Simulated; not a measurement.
# AlGa: one candidate of a structure search

Aim: relax a trial structure of AlGa and see where it ends.

Program: an electronic-structure code. Level of theory: DFT PBE, scalar-relativistic, plane waves, PAW. These are calculated values, not measurements.

### 1 The structure to begin with

It takes space group Fm-3m (No. 225, cubic). Conventional cell: a = 5.137 Å, b = 5.137 Å, c = 5.137 Å, α = 90.00°, β = 90.00°, γ = 90.00°. Al (site symmetry m-3m) is surrounded by 6 Ga at 2.57 Å. Around Ga (site symmetry m-3m) lie 6 Al at 2.57 Å.

Coordinates:

```xyz
2
Lattice="0.0000 2.5684 2.5684 2.5684 0.0000 2.5684 2.5684 2.5684 0.0000" Properties=species:S:1:pos:R:3 pbc="T T T"
Al    2.5684    2.5684    2.5684
Ga    0.0000    0.0000    0.0000
```

Recipe of the guess: species swapped into a database cell of HoP (Fm-3m, No. 225), with Ga on the Ho sites and Al on the P sites. The dimensions are guesses.

### 2 Probe: one point on a coarse mesh

Contents of input.yaml:

```yaml
crystal:
  lattice:
    - [0.0, 2.56838909, 2.56838909]
    - [2.56838909, 0.0, 2.56838909]
    - [2.56838909, 2.56838909, 0.0]
  atoms:
    - { symbol: Al, position: [0.5, 0.5, 0.5] }
    - { symbol: Ga, position: [0.0, 0.0, 0.0] }
basis:
  ecutwfc: 420
kpoints:
  mp_grid: { grid: [6, 6, 6] }
hamiltonian:
  xc: pbe
scf:
  occupations: { method: gaussian, width: 0.1 }
  lower_state_search: "off"
output:
  forces: true
  stress: true
  eigenvalues: true
```

Command:

```sh
$ dft run input.yaml --threads 1 --pin off --max-ram 2560MiB --backend cpu --events-out ev --progress --plain --runs-dir out
```

Log, shortened:

```text
[...]
SCF converged after 6 iterations
Free energy (F): -4319.951866 eV
[...]
E sigma→0 (E₀):  -4319.949324 eV
Entropy (-TS):   -0.005084 eV (-2.542 meV/atom)
Fermi energy:    8.991725 eV
[...]
--- Forces (eV/Å), atoms counted from 1 ---
  atom   1  Al     0.00000000    -0.00000000     0.00000000
  atom   2  Ga    -0.00000000     0.00000000     0.00000000
[...]
--- Stress (GPa, compression-positive) ---
       10.493984      -0.000000       0.000000
       -0.000000      10.493984       0.000000
        0.000000       0.000000      10.493984
  P = ⅓ Tr σ = 10.4940 GPa (104.940 kbar)
--- Band table (eV; the first three rows and the last of 16) ---
  k-point 0: bands = ["-5.7305", "-5.7305", "-5.6910", "-5.6910", "-5.6910", "-2.1458", "12.3086", "12.3086", "12.3086", "16.1192", "16.1192", "16.1192"]
[...]
```

It took 0.82 s on 1 thread of Intel Xeon Platinum 8259CL at 2.50GHz (Skylake/Cascade Lake), shared host; peak memory 0.33 GiB.

The probe gives pressure 10.5 GPa, largest force 0.00 eV/Å, gap on this mesh none (metal). A cheap, loose relaxation comes first.

### 3 Rough relaxation on the coarse mesh

Changes to input.yaml since step 2:

```diff
@@ -21 +21,6 @@
   eigenvalues: true
+relax:
+  adjacent_minimum: "off"
+  f_tol: 0.04
+  max_steps: 70
+  cell: { stress_tol: 0.4 }
```

Command:

```sh
$ dft run input.yaml --threads 1 --pin off --max-ram 2560MiB --backend cpu --events-out ev --progress --plain --runs-dir out
```

Log:

```text
Warning: RAYON_NUM_THREADS=1 ignored (pool sized by the plan → 1); use --threads N
Engine: dft, x86_64-unknown-linux-gnu
Pseudopotentials: kind: paw
Pseudopotential: Al, paw, valence charge 3, recommended cutoff 420 eV (normal), Al.paw
Pseudopotential: Ga, paw, valence charge 13, recommended cutoff 420 eV (normal), Ga.paw
Functional definition: PBE
  parameter kappa = 0.804
  parameter beta = 0.06672455060314922
  exchange = pbe_x(kappa = kappa, mu = beta*pi^2/3)
  correlation = pbe_c(beta = beta)
Crystal: 2 atoms, lattice volume = 33.885 Å³
Basis set: ecut = 420 eV, 645 PW (Γ), exchange–correlation on 50×50×50 points (8 copies of the dense FFT grid, shifted against one another)
Bands: 12, of which v1, the nominal top of the filled ones, is band 8 counted from 1 (7 counted from 0)
Symmetry: 48 space group operations
Space group: Fm-3m (ITA 225), of the structure as read, at distance tolerance 3.2e-5 Å
k-points: 16 of 216
Non-local potential: Al, projectors of the file, l = 0: 2, l = 1: 2, l = 2: 1
Non-local potential: Ga, projectors of the file, l = 0: 2, l = 1: 2, l = 2: 3, l = 3: 1
PAW form: soft (Blöchl's): semilocal exchange-correlation on the pseudo side does not see the compensation charge
PAW one-centre angular grid: Al, 110 points (default); XC on 64 Gauss nodes
PAW one-centre angular grid: Ga, 590 points (default); XC on 64 Gauss nodes
Initial density: superposition of atomic densities (neutral atoms: chi_scale 0, normalization atom), corrected by the library's trained network
Initial wavefunctions: pseudopotential atomic-orbital guess
Functional: x = pbe(κ = 0.804, μ = 0.2195149727645171), c = pbe(β = 0.06672455060314922)
SCF iter   1: F=—  HF=-4319.952588 eV  |F-HF|=—  |Δ(HF+E_count)|=         —  Δρ=1.65e-3  dr2=8.24e-4  ethr=1.77e-3  ⟨swp⟩=5.1  Hψ=1130  notcnv=0
preconditioner: auto → none  [insulator: Δε(μ)=0.202 eV  Ē_g=15.789 eV  σ=0.100 eV  W_gap=0.81  n_scr=8 (ndim 8)  ℏωp=25.5 eV  f_vac=0.000  D(μ)=1.00/eV (n_scr^D=8)  ε∞_Penn≈3.6]
SCF iter   2: F=—  HF=-4319.951906 eV  |F-HF|=—  |Δ(HF+E_count)|=   6.82e-4  Δρ=7.35e-4  dr2=2.14e-4  ethr=5.15e-6  ⟨swp⟩=1.2  Hψ=343  notcnv=0
SCF iter   3: F=—  HF=-4319.952011 eV  |F-HF|=—  |Δ(HF+E_count)|=   1.05e-4  Δρ=9.09e-4  dr2=1.69e-4  ethr=1.34e-6  ⟨swp⟩=2.0  Hψ=309  notcnv=0  defer=3
SCF iter   4: F=—  HF=-4319.951878 eV  |F-HF|=—  |Δ(HF+E_count)|=   1.33e-4  Δρ=2.12e-4  dr2=8.84e-6  ethr=1.06e-6  ⟨swp⟩=2.2  Hψ=283  notcnv=0  defer=3
SCF iter   5: F=—  HF=-4319.951866 eV  |F-HF|=—  |Δ(HF+E_count)|=   1.20e-5  Δρ=2.16e-5  dr2=1.40e-7  ethr=5.53e-8  ⟨swp⟩=2.0  Hψ=309  notcnv=0  defer=3
SCF iter   6: F=-4319.951866 eV  HF=-4319.951866 eV  |F-HF|=6.22e-10  |Δ(HF+E_count)|=   1.82e-8  Δρ=5.35e-6  dr2=4.60e-9  ethr=6.25e-10  ⟨swp⟩=5.6  Hψ=942  notcnv=0
SCF 1 converged in 6 iterations: F = -4319.951866 eV  dr2 = 4.60e-9
relax step   1: F+E_penalty+E_count = -4319.95186613 eV  Δ(F+E_penalty+E_count) = +0.000e0 eV  max|allowed force component| = 6.245e-31 eV/Å  Δτ_max = 0.0000 Å  P = +10.494 GPa  Ω = 33.885 Å³  (6 SCF iters, dr2 threshold 1.00e-7 eV, accepted)
Crystal: 2 atoms, lattice volume = 37.374 Å³
Basis set: ecut = 420 eV, 725 PW (Γ), exchange–correlation on 50×50×50 points (8 copies of the dense FFT grid, shifted against one another)
Initial density: handed on by an earlier stage of this run
Initial wavefunctions: those handed on with the density
iter 1 solved again at ethr=3.14e-5 eV; its pass at ethr=3.10e-3 eV (dr2=5.02e-3 eV) is discarded
SCF iter   1: F=—  HF=-4320.091195 eV  |F-HF|=—  |Δ(HF+E_count)|=         —  Δρ=4.14e-3  dr2=5.37e-3  ethr=3.14e-5  ⟨swp⟩=2.0  Hψ=1531  notcnv=0
preconditioner: auto → none  [insulator: Δε(μ)=0.131 eV  Ē_g=15.468 eV  σ=0.100 eV  W_gap=0.54  n_scr=14 (ndim 8)  ℏωp=24.3 eV  f_vac=0.000  D(μ)=1.56/eV (n_scr^D=14)  ε∞_Penn≈3.5]
SCF iter   2: F=—  HF=-4320.088903 eV  |F-HF|=—  |Δ(HF+E_count)|=   2.29e-3  Δρ=1.19e-3  dr2=4.01e-4  ethr=3.14e-5  ⟨swp⟩=2.0  Hψ=309  notcnv=0
SCF iter   3: F=—  HF=-4320.088534 eV  |F-HF|=—  |Δ(HF+E_count)|=   3.69e-4  Δρ=7.25e-4  dr2=1.56e-4  ethr=2.50e-6  ⟨swp⟩=2.4  Hψ=334  notcnv=0
SCF iter   4: F=—  HF=-4320.088457 eV  |F-HF|=—  |Δ(HF+E_count)|=   7.73e-5  Δρ=9.85e-5  dr2=2.00e-6  ethr=9.76e-7  ⟨swp⟩=2.6  Hψ=327  notcnv=0
SCF iter   5: F=-4320.088458 eV  HF=-4320.088458 eV  |F-HF|=1.27e-9  |Δ(HF+E_count)|=   8.75e-7  Δρ=1.34e-5  dr2=5.21e-8  ethr=1.25e-9  ⟨swp⟩=6.9  Hψ=1047  notcnv=0
SCF 2 converged in 5 iterations: F = -4320.088458 eV  dr2 = 5.21e-8
relax step   2: F+E_penalty+E_count = -4320.08845763 eV  Δ(F+E_penalty+E_count) = -1.366e-1 eV  max|allowed force component| = 5.423e-31 eV/Å  Δτ_max = 0.0000 Å  P = +2.584 GPa  Ω = 37.374 Å³  energy of the carried Pulay correction = -1.050e-3 eV  (5 SCF iters, dr2 threshold 2.00e-7 eV, accepted)
Crystal: 2 atoms, lattice volume = 38.673 Å³
Basis set: ecut = 420 eV, 749 PW (Γ), exchange–correlation on 50×50×50 points (8 copies of the dense FFT grid, shifted against one another)
iter 1 solved again at ethr=2.29e-6 eV; its pass at ethr=3.10e-3 eV (dr2=3.66e-4 eV) is discarded
SCF iter   1: F=—  HF=-4320.100004 eV  |F-HF|=—  |Δ(HF+E_count)|=         —  Δρ=1.17e-3  dr2=4.60e-4  ethr=2.29e-6  ⟨swp⟩=2.0  Hψ=1559  notcnv=0
preconditioner: auto → Kerker (q_TF=auto, 2.355 Å⁻¹)  [metal: Δε(μ)=0.074 eV  Ē_g=15.238 eV  σ=0.100 eV  W_gap=0.36  n_scr=14 (ndim 8)  ℏωp=23.9 eV  f_vac=0.000  D(μ)=1.84/eV (n_scr^D=14)]
SCF iter   2: F=—  HF=-4320.099832 eV  |F-HF|=—  |Δ(HF+E_count)|=   1.71e-4  Δρ=5.57e-4  dr2=1.11e-4  ethr=2.29e-6  ⟨swp⟩=2.1  Hψ=281  notcnv=0
SCF iter   3: F=—  HF=-4320.099778 eV  |F-HF|=—  |Δ(HF+E_count)|=   5.45e-5  Δρ=2.99e-4  dr2=3.07e-5  ethr=6.96e-7  ⟨swp⟩=2.0  Hψ=295  notcnv=0
SCF iter   4: F=—  HF=-4320.099765 eV  |F-HF|=—  |Δ(HF+E_count)|=   1.28e-5  Δρ=8.34e-5  dr2=2.01e-6  ethr=1.92e-7  ⟨swp⟩=2.2  Hψ=315  notcnv=0
SCF iter   5: F=-4320.099766 eV  HF=-4320.099766 eV  |F-HF|=2.76e-8  |Δ(HF+E_count)|=   5.53e-7  Δρ=1.38e-5  dr2=5.08e-8  ethr=1.25e-9  ⟨swp⟩=4.1  Hψ=966  notcnv=0
SCF 3 converged in 5 iterations: F = -4320.099766 eV  dr2 = 5.08e-8
relax step   3: F+E_penalty+E_count = -4320.09976556 eV  Δ(F+E_penalty+E_count) = -1.131e-2 eV  max|allowed force component| = 9.532e-31 eV/Å  Δτ_max = 0.0000 Å  P = +0.376 GPa  Ω = 38.673 Å³  energy of the carried Pulay correction = -1.415e-3 eV  (5 SCF iters, dr2 threshold 2.00e-7 eV, accepted)
Basis set: ecut = 420 eV, 749 PW (Γ), exchange–correlation on 54×54×54 points (8 copies of the dense FFT grid, shifted against one another)
Initial wavefunctions: pseudopotential atomic-orbital guess (no wavefunctions were taken with the density)
iter 1 solved again at ethr=3.39e-7 eV; its pass at ethr=3.10e-3 eV (dr2=5.42e-5 eV) is discarded
SCF iter   1: F=—  HF=-4320.098447 eV  |F-HF|=—  |Δ(HF+E_count)|=         —  Δρ=1.27e-3  dr2=1.48e-5  ethr=3.39e-7  ⟨swp⟩=2.4  Hψ=1553  notcnv=0
preconditioner: auto → Kerker (q_TF=auto, 2.355 Å⁻¹)  [metal: Δε(μ)=0.075 eV  Ē_g=15.207 eV  σ=0.100 eV  W_gap=0.36  n_scr=14 (ndim 8)  ℏωp=23.9 eV  f_vac=0.000  D(μ)=1.82/eV (n_scr^D=14)]
SCF iter   2: F=—  HF=-4320.100865 eV  |F-HF|=—  |Δ(HF+E_count)|=   2.42e-3  Δρ=6.47e-4  dr2=4.04e-6  ethr=9.24e-8  ⟨swp⟩=2.1  Hψ=232  notcnv=0
SCF iter   3: F=—  HF=-4320.101686 eV  |F-HF|=—  |Δ(HF+E_count)|=   8.21e-4  Δρ=4.48e-5  dr2=9.23e-8  ethr=2.53e-8  ⟨swp⟩=2.6  Hψ=300  notcnv=0
SCF iter   4: F=—  HF=-4320.101689 eV  |F-HF|=—  |Δ(HF+E_count)|=   2.60e-6  Δρ=6.64e-6  dr2=9.93e-9  ethr=5.77e-10  ⟨swp⟩=2.0  Hψ=315  notcnv=0
SCF iter   5: F=—  HF=-4320.101689 eV  |F-HF|=—  |Δ(HF+E_count)|=   1.24e-8  Δρ=2.14e-6  dr2=1.48e-9  ethr=8.00e-12  ⟨swp⟩=4.0  Hψ=631  notcnv=0
SCF iter   6: F=-4320.101689 eV  HF=-4320.101689 eV  |F-HF|=4.19e-10  |Δ(HF+E_count)|=   1.38e-9  Δρ=8.48e-7  dr2=2.49e-10  ethr=8.00e-12  ⟨swp⟩=4.0  Hψ=607  notcnv=0
SCF 4 converged in 6 iterations: F = -4320.101689 eV  dr2 = 2.49e-10
relax step   4: F+E_penalty+E_count = -4320.10168877 eV  Δ(F+E_penalty+E_count) = -1.923e-3 eV  max|allowed force component| = 1.003e-30 eV/Å  Δτ_max = 0.0000 Å  P = +0.423 GPa  Ω = 38.673 Å³  stress off target by 4.23e-1 GPa  SCF on the basis re-selected at this cell (its energy is not comparable with the rows above)  (6 SCF iters)
basis re-selected at this cell: Δ(F+E_penalty+E_count) = -1.923e-3 eV, ΔP = +0.047 GPa vs the last step (what re-selecting the basis moved, of the pressure what is left beyond the Pulay correction that the steps carried, after the strain that the cell walked since its last selection, with what the two solves' SCF thresholds leave and, on support functions, any second-order correction that the steps lacked; it is no measure of the basis error at this ecutwfc). The dense FFT grid was sized anew with the basis: this SCF ran on 27×27×27 points, the steps before it on 25×25×25, so part of this shift can come from that change (see relax.cell in the input reference). This SCF's stress stands 4.23e-1 GPa from its target on what of the cell is left free (relax.cell.stress_tol is 4.00e-1 GPa) and its largest allowed force component is 1.00e-30 eV/Å (relax.f_tol is 4.00e-2 eV/Å): not within both, so this SCF does not close the relaxation
Crystal: 2 atoms, lattice volume = 38.932 Å³
iter 1 solved again at ethr=6.11e-8 eV; its pass at ethr=3.10e-3 eV (dr2=9.78e-6 eV) is discarded
SCF iter   1: F=—  HF=-4320.102007 eV  |F-HF|=—  |Δ(HF+E_count)|=         —  Δρ=2.14e-4  dr2=1.65e-5  ethr=6.11e-8  ⟨swp⟩=2.0  Hψ=1259  notcnv=0
preconditioner: auto → Kerker (q_TF=auto, 2.352 Å⁻¹)  [metal: Δε(μ)=0.051 eV  Ē_g=15.194 eV  σ=0.100 eV  W_gap=0.26  n_scr=14 (ndim 8)  ℏωp=23.8 eV  f_vac=0.000  D(μ)=1.88/eV (n_scr^D=14)]
SCF iter   2: F=—  HF=-4320.101999 eV  |F-HF|=—  |Δ(HF+E_count)|=   7.89e-6  Δρ=1.03e-4  dr2=3.84e-6  ethr=6.11e-8  ⟨swp⟩=2.1  Hψ=297  notcnv=0
SCF iter   3: F=—  HF=-4320.101997 eV  |F-HF|=—  |Δ(HF+E_count)|=   1.64e-6  Δρ=5.89e-5  dr2=1.29e-6  ethr=2.40e-8  ⟨swp⟩=2.0  Hψ=272  notcnv=0
SCF iter   4: F=-4320.101996 eV  HF=-4320.101996 eV  |F-HF|=5.01e-9  |Δ(HF+E_count)|=   5.05e-7  Δρ=1.54e-5  dr2=7.21e-8  ethr=1.25e-9  ⟨swp⟩=2.8  Hψ=755  notcnv=0
SCF 5 converged in 4 iterations: F = -4320.101996 eV  dr2 = 7.21e-8
relax step   5: F+E_penalty+E_count = -4320.10199649 eV  Δ(F+E_penalty+E_count) = -3.077e-4 eV  max|allowed force component| = 2.827e-30 eV/Å  Δτ_max = 0.0000 Å  P = +0.044 GPa  Ω = 38.932 Å³  energy of the carried Pulay correction = -6.691e-5 eV  (4 SCF iters, dr2 threshold 2.00e-7 eV, accepted)
iter 1 solved again at ethr=2.07e-7 eV; its pass at ethr=3.10e-3 eV (dr2=3.31e-5 eV) is discarded
SCF iter   1: F=—  HF=-4320.101842 eV  |F-HF|=—  |Δ(HF+E_count)|=         —  Δρ=2.96e-4  dr2=7.77e-7  ethr=2.07e-7  ⟨swp⟩=2.8  Hψ=1563  notcnv=0
preconditioner: auto → Kerker (q_TF=auto, 2.352 Å⁻¹)  [metal: Δε(μ)=0.061 eV  Ē_g=15.177 eV  σ=0.100 eV  W_gap=0.31  n_scr=14 (ndim 8)  ℏωp=23.8 eV  f_vac=0.000  D(μ)=1.88/eV (n_scr^D=14)]
SCF iter   2: F=—  HF=-4320.102011 eV  |F-HF|=—  |Δ(HF+E_count)|=   1.69e-4  Δρ=1.50e-4  dr2=2.11e-7  ethr=4.86e-9  ⟨swp⟩=1.5  Hψ=212  notcnv=0
SCF iter   3: F=—  HF=-4320.102070 eV  |F-HF|=—  |Δ(HF+E_count)|=   5.91e-5  Δρ=6.45e-6  dr2=8.02e-9  ethr=1.32e-9  ⟨swp⟩=2.3  Hψ=310  notcnv=0
SCF iter   4: F=—  HF=-4320.102070 eV  |F-HF|=—  |Δ(HF+E_count)|=  7.19e-11  Δρ=2.52e-6  dr2=1.59e-9  ethr=8.00e-12  ⟨swp⟩=4.1  Hψ=643  notcnv=0
SCF iter   5: F=-4320.102070 eV  HF=-4320.102070 eV  |F-HF|=3.57e-10  |Δ(HF+E_count)|=   5.75e-9  Δρ=4.87e-7  dr2=3.38e-11  ethr=8.00e-12  ⟨swp⟩=4.0  Hψ=554  notcnv=0
SCF 6 converged in 5 iterations: F = -4320.102070 eV  dr2 = 3.38e-11
relax step   6: F+E_penalty+E_count = -4320.10206975 eV  Δ(F+E_penalty+E_count) = -7.326e-5 eV  max|allowed force component| = 7.889e-31 eV/Å  Δτ_max = 0.0000 Å  P = +0.045 GPa  Ω = 38.932 Å³  stress off target by 4.48e-2 GPa  SCF on the basis re-selected at this cell (its energy is not comparable with the rows above)  (5 SCF iters)
basis re-selected at this cell: Δ(F+E_penalty+E_count) = -7.326e-5 eV, ΔP = +0.001 GPa vs the last step (what re-selecting the basis moved, of the pressure what is left beyond the Pulay correction that the steps carried, after the strain that the cell walked since its last selection, with what the two solves' SCF thresholds leave and, on support functions, any second-order correction that the steps lacked; it is no measure of the basis error at this ecutwfc). This SCF's stress stands 4.48e-2 GPa from its target on what of the cell is left free (relax.cell.stress_tol is 4.00e-1 GPa) and its largest allowed force component is 7.89e-31 eV/Å (relax.f_tol is 4.00e-2 eV/Å): within both
SCF converged after 5 iterations
Free energy (F): -4320.102070 eV
Harris-Foulkes:  -4320.102070 eV  (|F-HF|=3.57e-10)
Internal energy: -4320.092653 eV  (E = F + TS)
E sigma→0 (E₀):  -4320.097361 eV
Entropy (-TS):   -0.009417 eV (-4.709 meV/atom)
Fermi energy:    7.438794 eV
--- Per-component energies (eV) ---
  E_band       = -51.346170
  E_kinetic    = 136.234827
  E_local      = -2118.634005  (includes V_loc(G=0)·N_el)
  E_nonlocal   = 432.182210
  E_hartree    = 996.721821
  E_xc         = -108.421848
  E_vxc        = -86.243075  (∫ρ·V_xc dr)
  E_paw        = -2452.285634  (= ΣΔE_a)
  E_vpaw       = -408.329745  (= ΣTr[D̂ρ^β])
  E_aug_tail   = -0.000119  (compensation charges beyond the density's cutoff)
  E_ewald      = -1205.889904
  E_smearing   = -0.009417  (= −TS)
  E_closure    = 0.000000  (closes the sum)
  Σ components = -4320.102070   (vs F -4320.102070, Δ=0.00e0)
--- Forces (eV/Å), atoms counted from 1 ---
  atom   1  Al     0.00000000    -0.00000000     0.00000000
  atom   2  Ga     0.00000000    -0.00000000     0.00000000
  max |Σ_I F_I| component: 4.21e-30 eV/Å
--- Stress (GPa, compression-positive) ---
        0.044796       0.000000       0.000000
        0.000000       0.044796       0.000000
        0.000000      -0.000000       0.044796
  P = ⅓ Tr σ = 0.0448 GPa (0.448 kbar)
--- Band table (eV; the first three rows and the last of 16) ---
  k-point 0: bands = ["-7.2059", "-7.2059", "-7.1751", "-7.1751", "-7.1751", "-2.8059", "10.3026", "10.3026", "10.3026", "13.1552", "14.2912", "14.2912"]
  k-point 1: bands = ["-7.2083", "-7.2083", "-7.1752", "-7.1681", "-7.1681", "-2.3817", "7.5000", "10.0905", "10.0905", "13.1983", "14.1659", "14.1659"]
  k-point 2: bands = ["-7.2152", "-7.2152", "-7.1767", "-7.1518", "-7.1518", "-1.1159", "3.9831", "9.9740", "9.9740", "12.1345", "12.1345", "12.7890"]
  k-point 15: bands = ["-7.2500", "-7.1960", "-7.1822", "-7.1466", "-7.1278", "1.9412", "3.8070", "4.2521", "5.3622", "10.6887", "13.1526", "15.3791"]
--- Relaxed structure (4 steps of the walk, 4 accepted, 2 SCFs on fresh bases) ---
  F+E_penalty+E_count = -4320.10206975 eV   max|allowed force component| = 7.889e-31 eV/Å   (the final SCF, on the basis selected at the relaxed cell)
  cell:  # Å, volume = 38.9321 Å³
    - [-6.627043331187998e-34, 2.690043871017251, 2.690043871017251]
    - [2.690043871017251, -2.5476860164477946e-34, 2.690043871017251]
    - [2.690043871017251, 2.690043871017251, 2.0350891247345037e-34]
  atoms:
    - { symbol: Al, position: [0.49999999999999994, 0.49999999999999994, 0.49999999999999994] }
    - { symbol: Ga, position: [-1.7184271156858566e-35, 2.0308684094468462e-35, 3.2806335844911795e-35] }
```

It took 4.6 s on 1 thread of Intel Xeon Platinum 8259CL at 2.50GHz (Skylake/Cascade Lake), shared host; peak memory 0.36 GiB.

Step by step:

| step | E - E(step 1) (eV/cell) | largest force component (eV/Å) | pressure (GPa) | volume (Å³) |
| --- | --- | --- | --- | --- |
| 1 | 0.0000 | 0.0000 | 10.49 | 33.89 |
| 2 | -0.1366 | 0.0000 | 2.58 | 37.37 |
| 3 | -0.1479 | 0.0000 | 0.38 | 38.67 |
| 4 | -0.1498 | 0.0000 | 0.42 | 38.67 |
| 5 | -0.1501 | 0.0000 | 0.04 | 38.93 |
| 6 | -0.1502 | 0.0000 | 0.04 | 38.93 |

Step 1 is the start. Steps 4, 6 each repeat the geometry before them on a plane-wave basis chosen anew, so the energy can jump there without any move.

Lengths and angles in the start's conventional setting:

|  | before | after | change |
| --- | --- | --- | --- |
| a (Å) | 5.137 | 5.380 | +4.7 % |
| b (Å) | 5.137 | 5.380 | +4.7 % |
| c (Å) | 5.137 | 5.380 | +4.7 % |
| volume (Å³/atom) | 16.94 | 19.47 | +14.9 % |
| shortest distance (Å) | 2.568 | 2.690 | +4.7 % |
| space group (0.01 Å) | Fm-3m | Fm-3m | same |

The run keeps the 48 symmetry operations of the start, so it could not have lowered the symmetry.

### 4 Full relaxation

The end of the coarse run is made exact in the group found at a tolerance of 0.06 Å and reduced to its primitive cell.

Contents of input.yaml:

```yaml
crystal:
  lattice:
    - [0.0, 2.690043871, 2.690043871]
    - [2.690043871, 0.0, 2.690043871]
    - [2.690043871, 2.690043871, 0.0]
  atoms:
    - { symbol: Al, position: [0.5, 0.5, 0.5] }
    - { symbol: Ga, position: [0.0, 0.0, 0.0] }
basis:
  ecutwfc: 420
kpoints:
  mp_grid: { grid: [18, 18, 18] }
hamiltonian:
  xc: pbe
scf:
  occupations: { method: gaussian, width: 0.1 }
output:
  forces: true
  stress: true
  eigenvalues: true
relax:
  adjacent_minimum: "off"
  f_tol: 0.01
  max_steps: 80
  cell: { stress_tol: 0.05 }
```

Command:

```sh
$ dft run input.yaml --threads 1 --pin off --max-ram 2560MiB --backend cpu --events-out ev --progress --plain --runs-dir out
```

Log, shortened:

```text
Warning: RAYON_NUM_THREADS=1 ignored (pool sized by the plan → 1); use --threads N
[...]
[... 4 set-up lines as earlier in the session ...]
[...]
Crystal: 2 atoms, lattice volume = 38.932 Å³
Basis set: ecut = 420 eV, 749 PW (Γ), exchange–correlation on 54×54×54 points (8 copies of the dense FFT grid, shifted against one another)
Bands: 12, of which v1, the nominal top of the filled ones, is band 8 counted from 1 (7 counted from 0)
[... 1 set-up line as earlier in the session ...]
Space group: Fm-3m (ITA 225), of the structure as read, at distance tolerance 3.4e-5 Å
k-points: 195 of 5832
[...]
SCF iter   1: F=—  HF=-4320.140743 eV  |F-HF|=—  |Δ(HF+E_count)|=         —  Δρ=1.13e-3  dr2=5.82e-4  ethr=1.77e-3  ⟨swp⟩=5.1  Hψ=13440  notcnv=0
[...]
  atom   2  Ga     0.00000000     0.00000000     0.00000000
[...]
--- Stress (GPa, compression-positive) ---
        0.034557      -0.000000       0.000000
        0.000000       0.034557       0.000000
        0.000000       0.000000       0.034557
  P = ⅓ Tr σ = 0.0346 GPa (0.346 kbar)
--- Band table (eV; the first three rows and the last of 195) ---
  k-point 0: bands = ["-7.2441", "-7.2441", "-7.2134", "-7.2134", "-7.2134", "-2.8272", "10.2350", "10.2350", "10.2350", "13.0327", "14.2279", "14.2279"]
[...]
--- Relaxed structure (2 steps of the walk, 2 accepted, 1 SCFs on fresh bases) ---
  F+E_penalty+E_count = -4320.14059290 eV   max|allowed force component| = 4.437e-31 eV/Å   (the final SCF, on the basis selected at the relaxed cell)
  cell:  # Å, volume = 39.1337 Å³
    - [1.0190744065791179e-34, 2.6946791409636734, 2.6946791409636734]
    - [2.6946791409636734, 0.0, 2.6946791409636734]
    - [2.6946791409636734, 2.6946791409636734, -1.2738430082238973e-34]
  atoms:
    - { symbol: Al, position: [0.5, 0.5, 0.5] }
    - { symbol: Ga, position: [-2.3305579778722995e-37, 5.593339146893519e-37, 7.923897124765818e-37] }
```

Wall time 17 s (1 thread of Intel Xeon Platinum 8259CL at 2.50GHz (Skylake/Cascade Lake), shared host); peak memory 0.43 GiB.

Step by step:

```csv
step,E - E(step 1) (eV/cell),largest force component (eV/Å),pressure (GPa),volume (Å³)
1,0.0000,0.0000,0.32,38.93
2,-0.0002,0.0000,0.03,39.13
3,-0.0002,0.0000,0.03,39.13
```

Step 1 is the start. Step 3 repeats the geometry before it on a plane-wave basis chosen anew for that cell, so its energy need not be comparable with the rows above.

Lengths and angles in the start's conventional setting:

|  | before | after | change |
| --- | --- | --- | --- |
| a (Å) | 5.380 | 5.389 | +0.2 % |
| b (Å) | 5.380 | 5.389 | +0.2 % |
| c (Å) | 5.380 | 5.389 | +0.2 % |
| volume (Å³/atom) | 19.47 | 19.57 | +0.5 % |
| shortest distance (Å) | 2.690 | 2.695 | +0.2 % |
| space group (0.01 Å) | Fm-3m | Fm-3m | same |

Forces and stress were held to the start's 48 operations: a distortion of lower symmetry was not tested.

(Part 1 of 2 ends here.)
